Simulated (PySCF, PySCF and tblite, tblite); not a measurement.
**C7H12FO+: a path driven as rotation about a bond, and NMR exchange**

Aim: the barrier and rate of rotation about a bond in C7H12FO+ (`C=C([C+](C)C)[C@H](F)OC`), and what it does to NMR lines.

Computed with tblite 0.8.0 (tight binding) and PySCF 2.14.0 (DFT, with response routines of our own); each step states its level. Atoms count from 0 throughout.

## 1. The molecule as given

21 atoms, charge 1, multiplicity 1; geometry from: force field or distance geometry start.

Bonds of the start (Å): C0–C1 1.33, C0–H10 1.08, C0–H9 1.10, C1–C2 1.46, C1–C5 1.52, C2–C3 1.48, C2–C4 1.50, C3–H11 1.10, C3–H12 1.10, C3–H13 1.10, C4–H14 1.10, C4–H15 1.09, C4–H16 1.10, C5–F6 1.36, C5–H17 1.10, C5–O7 1.44, C8–H18 1.09, C8–H19 1.10, C8–H20 1.08, O7–C8 1.42.

## 2. GFN2-xTB relaxation, start minimum

What the job is given:

```
{"job": {"xc": "GFN2-xTB", "basis": "xTB", "kind": "relax"}, "charge": 1, "multiplicity": 1}
C     -1.161200    -0.226300    -1.913600
C     -0.543200    -0.203600    -0.733500
C     -1.104000     0.506500     0.413100
C     -0.975500    -0.021100     1.790500
C     -1.829200     1.810800     0.238100
C      0.782300    -0.929000    -0.537600
F      0.676400    -1.929500     0.374000
O      1.779300    -0.005600    -0.059900
C      3.007400    -0.665900     0.211500
H     -2.126000     0.273700    -2.062800
H     -0.759700    -0.750000    -2.770300
H     -1.742300     0.392900     2.460800
H      0.001200     0.223500     2.223700
H     -1.099000    -1.115900     1.818000
H     -2.913000     1.658100     0.199200
H     -1.526200     2.327000    -0.674700
H     -1.607600     2.491900     1.067100
H      1.130900    -1.378500    -1.475900
H      2.888200    -1.370400     1.040300
H      3.738100     0.095900     0.515100
H      3.374400    -1.167700    -0.677000
```

Started as:

```sh
$ OMP_NUM_THREADS=1 python ens_run.py task.json out
```

One launch serves the whole session.

Standard output:

```text
step      E/eV     max force
  0    -799.96199    1.856
  1    -800.08688    1.044
  2    -800.12947    0.549
  3    -800.15532    0.476
  4    -800.19664    0.280
  5    -800.20495    0.231
  6    -800.21460    0.190
  7    -800.21896    0.198
  8    -800.22589    0.182
  9    -800.23088    0.164
 10    -800.23546    0.133
 11    -800.23889    0.127
 12    -800.24249    0.160
 13    -800.24695    0.190
 14    -800.25293    0.182
 15    -800.26054    0.227
 16    -800.26866    0.199
 17    -800.27502    0.151
 18    -800.27902    0.125
 19    -800.28132    0.107
 20    -800.28339    0.105
 21    -800.28577    0.125
 22    -800.28848    0.118
 23    -800.29112    0.107
 24    -800.29334    0.102
 25    -800.29511    0.088
 26    -800.29658    0.085
 27    -800.29789    0.085
 28    -800.29916    0.086
 29    -800.30048    0.086
 30    -800.30192    0.088
 31    -800.30339    0.099
 32    -800.30470    0.081
 33    -800.30580    0.077
 34    -800.30675    0.068
 35    -800.30772    0.087
 36    -800.30889    0.086
 37    -800.31042    0.076
 38    -800.31172    0.069
 39    -800.31287    0.078
 40    -800.31437    0.099
 41    -800.31618    0.100
 42    -800.31817    0.097
 43    -800.32003    0.095
 44    -800.32186    0.093
 45    -800.32393    0.100
 46    -800.32611    0.103
 47    -800.32777    0.085
 48    -800.32883    0.068
 49    -800.32966    0.070
 50    -800.33025    0.073
 51    -800.33097    0.075
 52    -800.33169    0.061
 53    -800.33280    0.071
 54    -800.33346    0.077
 55    -800.33463    0.078
 56    -800.33563    0.073
 57    -800.33663    0.060
 58    -800.33729    0.055
 59    -800.33786    0.051
 60    -800.33835    0.049
 61    -800.33879    0.045
 62    -800.33916    0.049
 63    -800.33951    0.066
 64    -800.33986    0.061
 65    -800.34032    0.054
 66    -800.34094    0.057
 67    -800.34147    0.054
 68    -800.34195    0.061
 69    -800.34244    0.048
 70    -800.34294    0.049
 71    -800.34338    0.049
 72    -800.34375    0.053
 73    -800.34407    0.043
 74    -800.34434    0.033
 75    -800.34455    0.030
 76    -800.34473    0.030
 77    -800.34491    0.031
 78    -800.34514    0.028
 79    -800.34541    0.042
 80    -800.34566    0.049
 81    -800.34585    0.038
 82    -800.34598    0.027
 83    -800.34610    0.023
 84    -800.34619    0.019
 85    -800.34623    0.014
 86    -800.34625    0.010
 87    -800.34627    0.010
 88    -800.34630    0.012
 89    -800.34632    0.010
 90    -800.34633    0.009
 91    -800.34634    0.007
 92    -800.34635    0.008
 93    -800.34636    0.009
 94    -800.34638    0.010
 95    -800.34639    0.013
 96    -800.34642    0.014
 97    -800.34644    0.011
 98    -800.34647    0.010
 99    -800.34649    0.009
100    -800.34651    0.011
101    -800.34653    0.010
102    -800.34655    0.008
103    -800.34657    0.007
104    -800.34658    0.010
105    -800.34660    0.012
106    -800.34662    0.012
107    -800.34664    0.009
108    -800.34665    0.009
109    -800.34666    0.008
110    -800.34667    0.008
111    -800.34668    0.010
112    -800.34670    0.008
113    -800.34671    0.008
114    -800.34671    0.006
115    -800.34672    0.006
116    -800.34673    0.006
117    -800.34674    0.005
118    -800.34674    0.005
119    -800.34675    0.005
120    -800.34675    0.005
121    -800.34676    0.007
122    -800.34677    0.007
123    -800.34677    0.005
124    -800.34678    0.008
125    -800.34678    0.008
126    -800.34679    0.007
127    -800.34680    0.007
128    -800.34680    0.006
129    -800.34681    0.006
130    -800.34682    0.006
131    -800.34682    0.005
132    -800.34683    0.004
133    -800.34683    0.004
134    -800.34683    0.003
135    -800.34683    0.003
136    -800.34683    0.002
```

Relaxing gained 0.385 eV and moved the atoms by 0.34 Å on average (rms).

## 3. Relaxed scan, rotation

What the job is given:

```
{"job": {"xc": "GFN2-xTB", "basis": "xTB", "coordinate": [["t", [0, 1, 2, 3], 0.25], ["t", [0, 1, 2, 4], 0.25], ["t", [5, 1, 2, 3], 0.25], ["t", [5, 1, 2, 4], 0.25]], "kind": "drive"}, "charge": 1, "multiplicity": 1}
C     -1.083918    -0.118624    -1.957209
C     -0.514642    -0.102118    -0.738173
C     -1.097877     0.582658     0.383715
C     -0.749745     0.168915     1.720321
C     -2.011355     1.701241     0.201766
C      0.753177    -0.919370    -0.494413
F      0.384679    -2.074515     0.186927
O      1.646509    -0.201290     0.249169
C      2.949267    -0.781517     0.352372
H     -2.017606     0.375914    -2.169940
H     -0.654660    -0.686216    -2.767270
H     -1.271448     0.714615     2.500868
H      0.343260     0.294204     1.819134
H     -0.859588    -0.912878     1.854088
H     -3.018521     1.378215     0.492723
H     -2.042483     2.100021    -0.807001
H     -1.774267     2.498423     0.910475
H      1.177295    -1.269404    -1.450072
H      2.900516    -1.757541     0.838443
H      3.531089    -0.091186     0.956694
H      3.401398    -0.882605    -0.636345
```

Standard output:

```text
point  coordinate     E/eV
  0     83.100     -800.33216
  1     98.300     -800.32364
  2    113.300     -800.33083
  3    127.800     -800.30821
  4    142.500     -800.24379
  5    157.900     -800.22095
  6    173.100     -800.19921
  7    188.200     -800.18758
  8    203.500     -800.20086
  9    218.800     -800.24934
 10    233.800     -800.32326
 11    248.200     -800.33978
```

The highest point is number 7, 3.3 kcal/mol above the first.

## 4. Nudged elastic band, leg 1

Changed since step 3:

```diff
@@ -1,2 +1,2 @@
-{"job": {"xc": "GFN2-xTB", "basis": "xTB", "coordinate": [["t", [0, 1, 2, 3], 0.25], ["t", [0, 1, 2, 4], 0.25], ["t", [5, 1, 2, 3], 0.25], ["t", [5, 1, 2, 4], 0.25]], "kind": "drive"}, "charge": 1, "multiplicity": 1}
+{"job": {"xc": "GFN2-xTB", "basis": "xTB", "kind": "neb"}, "charge": 1, "multiplicity": 1}
 C     -1.083918    -0.118624    -1.957209
```

Standard output:

```text
image   E - E0 / eV
  0       0.0000
  1       0.0156
  2       0.0276
  3       0.0221
  4       0.0217
  5       0.0100
  6       0.0047
```

The highest point is number 2, 0.6 kcal/mol above the first.

## 5. Saddle search, leg 1

What the job is given:

```
{"job": {"xc": "GFN2-xTB", "basis": "xTB", "kind": "saddle"}, "charge": 1, "multiplicity": 1}
C     -0.857471     0.115572    -2.077791
C     -0.491531    -0.067080    -0.793959
C     -1.113762     0.599747     0.320910
C     -0.622212     0.355612     1.654943
C     -2.234757     1.514092     0.159290
C      0.677890    -1.002910    -0.492724
F      0.219117    -2.033171     0.320187
O      1.654927    -0.289362     0.146323
C      2.939550    -0.908515     0.218775
H     -1.636872     0.793449    -2.384682
H     -0.364656    -0.415637    -2.876162
H     -1.117232     0.944496     2.421085
H      0.465332     0.529799     1.648443
H     -0.661933    -0.710223     1.914533
H     -3.130884     0.982509     0.504791
H     -2.416419     1.859616    -0.852016
H     -2.141944     2.365293     0.836363
H      1.037258    -1.502829    -1.406557
H      2.880834    -1.871536     0.728402
H      3.555824    -0.219831     0.790620
H      3.358941    -1.039093    -0.780773
```

Standard output:

```text
step      E/eV     max force
  0    -800.31924   0.0505
  1    -800.32438   0.1162
  2    -800.32236   0.0363
  3    -800.32493   0.0435
  4    -800.32549   0.0316
  5    -800.32574   0.0770
  6    -800.32581   0.0066
  7    -800.32587   0.0576
  8    -800.32587   0.0073
  9    -800.32592   0.0124
 10    -800.32598   0.0140
 11    -800.32607   0.0101
 12    -800.32625   0.0181
 13    -800.32645   0.0199
 14    -800.32665   0.0199
 15    -800.32686   0.0186
 16    -800.32714   0.0156
 17    -800.32743   0.0536
 18    -800.32730   0.0065
 19    -800.32751   0.0156
 20    -800.32769   0.0301
 21    -800.32792   0.0137
 22    -800.32818   0.0286
 23    -800.32834   0.0609
 24    -800.32826   0.0116
 25    -800.32842   0.0037
lowest wavenumbers (cm-1): -68.3 29.1 82.4 117.1 157.7 178.4
```

Point group C1; 1 imaginary mode, 68i cm⁻¹, carried by H15, C0, C4, H16. Steps downhill from it reached both ends.

## 6. Nudged elastic band, leg 2

What the job is given:

```
{"job": {"xc": "GFN2-xTB", "basis": "xTB", "kind": "neb"}, "charge": 1, "multiplicity": 1}
C     -0.646472     0.415169    -1.971973
C     -0.437878     0.026256    -0.699910
C     -1.156424     0.584762     0.412779
C     -0.613708     0.462712     1.744439
C     -2.430587     1.266413     0.231234
C      0.679407    -0.973041    -0.405301
F      0.190471    -1.935261     0.470521
O      1.732207    -0.311187     0.159123
C      2.955733    -1.048669     0.207196
H     -1.354116     1.183280    -2.238125
H     -0.062927     0.008896    -2.782580
H     -1.119132     1.086374     2.477170
H      0.472371     0.603664     1.750557
H     -0.717284    -0.589371     2.054753
H     -3.089824     1.085734     1.082062
H     -2.940428     1.028993    -0.697478
H     -2.241637     2.347439     0.253914
H      0.955611    -1.532345    -1.314591
H      2.842464    -1.944906     0.819798
H      3.683281    -0.378368     0.656226
H      3.276579    -1.325720    -0.799304
```

Standard output:

```text
image   E - E0 / eV
  0       0.0000
  1       0.0573
  2       0.1305
  3       0.1503
  4       0.1267
  5       0.0450
  6      -0.0047
```

The highest point is number 3, 3.5 kcal/mol above the first.

## 7. Saddle search, leg 2

What the job is given:

```
{"job": {"xc": "GFN2-xTB", "basis": "xTB", "kind": "saddle"}, "charge": 1, "multiplicity": 1}
C     -0.263042     1.044567    -2.055586
C     -0.312301     0.400831    -0.902529
C     -1.023127     0.785578     0.310021
C     -0.302626     1.566884     1.280654
C     -2.333326     0.238839     0.550957
C      0.477591    -0.897148    -0.659908
F     -0.424217    -1.883674    -0.289392
O      1.381950    -0.687233     0.332361
C      2.428693    -1.659950     0.429765
H     -0.796097     1.967427    -2.207550
H      0.308863     0.672953    -2.887913
H     -0.873206     1.806896     2.173178
H      0.109219     2.469880     0.819068
H      0.609849     1.000525     1.536890
H     -2.203578    -0.850455     0.671848
H     -2.975427     0.301744    -0.332496
H     -2.820946     0.636148     1.437277
H      0.923853    -1.243947    -1.605461
H      2.025592    -2.632161     0.717781
H      3.100821    -1.292662     1.200335
H      2.961462    -1.745042    -0.519299
```

Standard output:

```text
step      E/eV     max force
  0    -800.19184   0.0378
  1    -800.19337   0.0594
  2    -800.19259   0.0629
  3    -800.18939   0.2679
  4    -800.19259   0.0466
  5    -800.19258   0.0522
  6    -800.19245   0.0127
  7    -800.19229   0.0227
  8    -800.19233   0.0037
lowest wavenumbers (cm-1): -48.0 57.2 96.7 130.3 141.1 170.3
```

Point group C1; 1 imaginary mode, 48i cm⁻¹, carried by C3, C4, C0. Steps downhill from it reached both ends.

## 8. Shieldings, start: PBE0/pcSseg-1

What the job is given:

```
{"job": {"kind": "nmr", "xc": "PBE0", "basis": "pcSseg-1", "pop": false}, "charge": 1, "multiplicity": 1}
C     -1.083918    -0.118624    -1.957209
C     -0.514642    -0.102118    -0.738173
C     -1.097877     0.582658     0.383715
C     -0.749745     0.168915     1.720321
C     -2.011355     1.701241     0.201766
C      0.753177    -0.919370    -0.494413
F      0.384679    -2.074515     0.186927
O      1.646509    -0.201290     0.249169
C      2.949267    -0.781517     0.352372
H     -2.017606     0.375914    -2.169940
H     -0.654660    -0.686216    -2.767270
H     -1.271448     0.714615     2.500868
H      0.343260     0.294204     1.819134
H     -0.859588    -0.912878     1.854088
H     -3.018521     1.378215     0.492723
H     -2.042483     2.100021    -0.807001
H     -1.774267     2.498423     0.910475
H      1.177295    -1.269404    -1.450072
H      2.900516    -1.757541     0.838443
H      3.531089    -0.091186     0.956694
H      3.401398    -0.882605    -0.636345
```

Standard output:

```text
coarse grid: 17216 points
cycle   1  E = -447.9806933545  dE =  1.400e+00  |g| = 7.458e-01  |ddm| = 4.032e+00
cycle   2  E = -447.8837603215  dE =  9.693e-02  |g| = 1.069e+00  |ddm| = 1.304e+00
cycle   3  E = -448.0824579005  dE = -1.987e-01  |g| = 8.123e-02  |ddm| = 7.699e-01
cycle   4  E = -448.0834387179  dE = -9.808e-04  |g| = 4.460e-02  |ddm| = 9.916e-02
cycle   5  E = -448.0838780315  dE = -4.393e-04  |g| = 1.594e-02  |ddm| = 4.772e-02
cycle   6  E = -448.0839380217  dE = -5.999e-05  |g| = 4.586e-03  |ddm| = 1.655e-02
cycle   7  E = -448.0839428821  dE = -4.860e-06  |g| = 1.031e-03  |ddm| = 4.155e-03
final grid: 165736 points
cycle   8  E = -448.1549123076  dE = -5.935e-05  |g| = 1.202e-02  |ddm| = 4.630e-02
cycle   9  E = -448.1548929460  dE =  1.936e-05  |g| = 1.622e-02  |ddm| = 1.817e-02
cycle  10  E = -448.1549408150  dE = -4.787e-05  |g| = 1.887e-03  |ddm| = 1.060e-02
cycle  11  E = -448.1549415679  dE = -7.528e-07  |g| = 3.320e-04  |ddm| = 1.779e-03
cycle  12  E = -448.1549415812  dE = -1.331e-08  |g| = 2.148e-04  |ddm| = 4.530e-04
cycle  13  E = -448.1549415913  dE = -1.017e-08  |g| = 4.051e-05  |ddm| = 1.765e-04
cycle  14  E = -448.1549415917  dE = -3.434e-10  |g| = 1.658e-05  |ddm| = 4.754e-05
converged SCF energy = -448.1549415917

GIAO shielding tensors (ppm)
atom      isotropic    diamagn.    paramagn.     s11        s22        s33       span
  0 C       16.181     253.261    -237.081    -87.505    -28.354    164.402    251.907
  1 C       26.772     265.336    -238.564    -72.335     10.580    142.072    214.407
  2 C     -102.233     263.847    -366.080   -265.688   -196.400    155.388    421.076
  3 C      139.005     253.102    -114.097    102.507    153.288    161.219     58.712
  4 C      145.003     249.595    -104.591    110.651    152.350    172.008     61.357
  5 C       69.615     243.147    -173.532     47.776     80.379     80.690     32.914
  6 F      303.322     478.304    -174.982    222.243    338.460    349.263    127.020
  7 O      250.794     403.810    -153.016    179.462    263.088    309.830    130.368
  8 C      126.144     242.712    -116.567     90.037    102.873    185.523     95.485
  9 H       23.554      30.800      -7.247     19.426     23.571     27.664      8.238
 10 H       23.769      30.214      -6.446     19.693     23.570     28.043      8.350
 11 H       27.985      29.477      -1.492     24.174     28.216     31.564      7.390
 12 H       25.678      30.931      -5.253     18.888     25.750     32.394     13.506
 13 H       27.068      29.969      -2.901     22.015     28.556     30.632      8.617
 14 H       27.965      26.000       1.965     24.437     26.122     33.335      8.898
 15 H       28.012      30.489      -2.477     23.890     28.012     32.135      8.246
 16 H       27.680      27.700      -0.020     24.110     27.186     31.744      7.634
 17 H       25.449      32.391      -6.942     22.999     23.778     29.569      6.569
 18 H       27.310      27.668      -0.358     23.254     25.370     33.306     10.052
 19 H       27.363      27.794      -0.431     23.353     25.217     33.520     10.167
 20 H       27.840      27.512       0.328     23.982     25.354     34.185     10.203
```

Wall time 35 s (1 thread of Arm Neoverse V1, shared host); peak memory 0.98 GiB.

This run: HOMO -12.43 eV, LUMO -8.48 eV.

## 9. Shieldings, saddle of leg 2: PBE0/pcSseg-1

What the job is given:

```
{"job": {"kind": "nmr", "xc": "PBE0", "basis": "pcSseg-1", "pop": false}, "charge": 1, "multiplicity": 1}
C     -0.255374     1.091423    -2.051606
C     -0.297237     0.417209    -0.915077
C     -0.991308     0.786444     0.311391
C     -0.323324     1.701574     1.201481
C     -2.226265     0.126521     0.645351
C      0.482262    -0.891929    -0.714403
F     -0.429981    -1.908509    -0.481387
O      1.305062    -0.743222     0.359697
C      2.339838    -1.725223     0.473493
H     -0.802786     2.009666    -2.181853
H      0.297796     0.733685    -2.902278
H     -0.917546     2.001641     2.060443
H      0.085459     2.563217     0.666898
H      0.582903     1.172317     1.543782
H     -2.052267    -0.960812     0.674632
H     -2.944789     0.212549    -0.177500
H     -2.662522     0.459441     1.583134
H      1.004387    -1.169173    -1.643998
H      1.911541    -2.719355     0.611418
H      2.917093    -1.443534     1.349729
H      2.977057    -1.713931    -0.413347
```

Standard output:

```text
coarse grid: 17216 points
cycle   1  E = -447.9570014115  dE =  1.436e+00  |g| = 7.763e-01  |ddm| = 3.969e+00
cycle   2  E = -447.8001220198  dE =  1.569e-01  |g| = 1.202e+00  |ddm| = 1.483e+00
cycle   3  E = -448.0676409152  dE = -2.675e-01  |g| = 1.254e-01  |ddm| = 9.745e-01
cycle   4  E = -448.0707118019  dE = -3.071e-03  |g| = 5.682e-02  |ddm| = 1.646e-01
cycle   5  E = -448.0713888964  dE = -6.771e-04  |g| = 1.924e-02  |ddm| = 5.913e-02
cycle   6  E = -448.0714671457  dE = -7.825e-05  |g| = 4.421e-03  |ddm| = 1.837e-02
cycle   7  E = -448.0714715826  dE = -4.437e-06  |g| = 1.357e-03  |ddm| = 5.019e-03
final grid: 165736 points
cycle   8  E = -448.1431453185  dE = -5.424e-05  |g| = 1.198e-02  |ddm| = 4.163e-02
cycle   9  E = -448.1431256136  dE =  1.970e-05  |g| = 1.624e-02  |ddm| = 1.772e-02
cycle  10  E = -448.1431734505  dE = -4.784e-05  |g| = 1.883e-03  |ddm| = 1.068e-02
cycle  11  E = -448.1431741880  dE = -7.375e-07  |g| = 2.635e-04  |ddm| = 1.627e-03
cycle  12  E = -448.1431741952  dE = -7.215e-09  |g| = 1.804e-04  |ddm| = 3.628e-04
cycle  13  E = -448.1431742005  dE = -5.266e-09  |g| = 2.666e-05  |ddm| = 1.270e-04
cycle  14  E = -448.1431742006  dE = -1.331e-10  |g| = 1.439e-05  |ddm| = 3.635e-05
converged SCF energy = -448.1431742006

GIAO shielding tensors (ppm)
atom      isotropic    diamagn.    paramagn.     s11        s22        s33       span
  0 C       60.571     250.372    -189.801    -29.588     38.782    172.519    202.106
  1 C       25.585     271.698    -246.113    -65.765     43.825     98.694    164.459
  2 C     -152.170     263.434    -415.605   -333.818   -274.060    151.366    485.184
  3 C      125.318     252.340    -127.022     78.096    142.904    154.953     76.856
  4 C      130.143     250.862    -120.719     84.190    150.336    155.903     71.713
  5 C       70.856     242.120    -171.264     47.386     79.917     85.266     37.880
  6 F      302.517     477.843    -175.325    227.739    327.161    352.653    124.914
  7 O      236.434     405.446    -169.013    169.438    252.632    287.232    117.794
  8 C      123.736     242.761    -119.025     85.343    100.749    185.115     99.772
  9 H       25.894      30.320      -4.426     23.226     25.086     29.371      6.144
 10 H       25.519      30.555      -5.036     22.557     24.627     29.372      6.815
 11 H       27.330      29.252      -1.922     24.291     26.499     31.201      6.910
 12 H       27.291      29.364      -2.074     24.045     26.742     31.085      7.040
 13 H       27.048      30.368      -3.319     23.525     26.650     30.969      7.444
 14 H       26.666      29.187      -2.521     22.908     26.572     30.520      7.612
 15 H       27.337      27.593      -0.257     23.694     26.258     32.057      8.363
 16 H       27.379      28.736      -1.357     24.247     26.761     31.129      6.883
 17 H       25.585      32.395      -6.811     23.632     24.500     28.622      4.990
 18 H       27.470      27.703      -0.232     23.185     25.409     33.817     10.633
 19 H       27.347      27.902      -0.555     23.286     25.219     33.536     10.250
 20 H       27.900      27.610       0.290     24.216     25.322     34.162      9.946
```

It took 36 s on 1 thread of Arm Neoverse V1, shared host; peak memory 0.99 GiB.

Key values: HOMO -12.55 eV, LUMO -8.33 eV.

(Continued in part 2 of 3.)
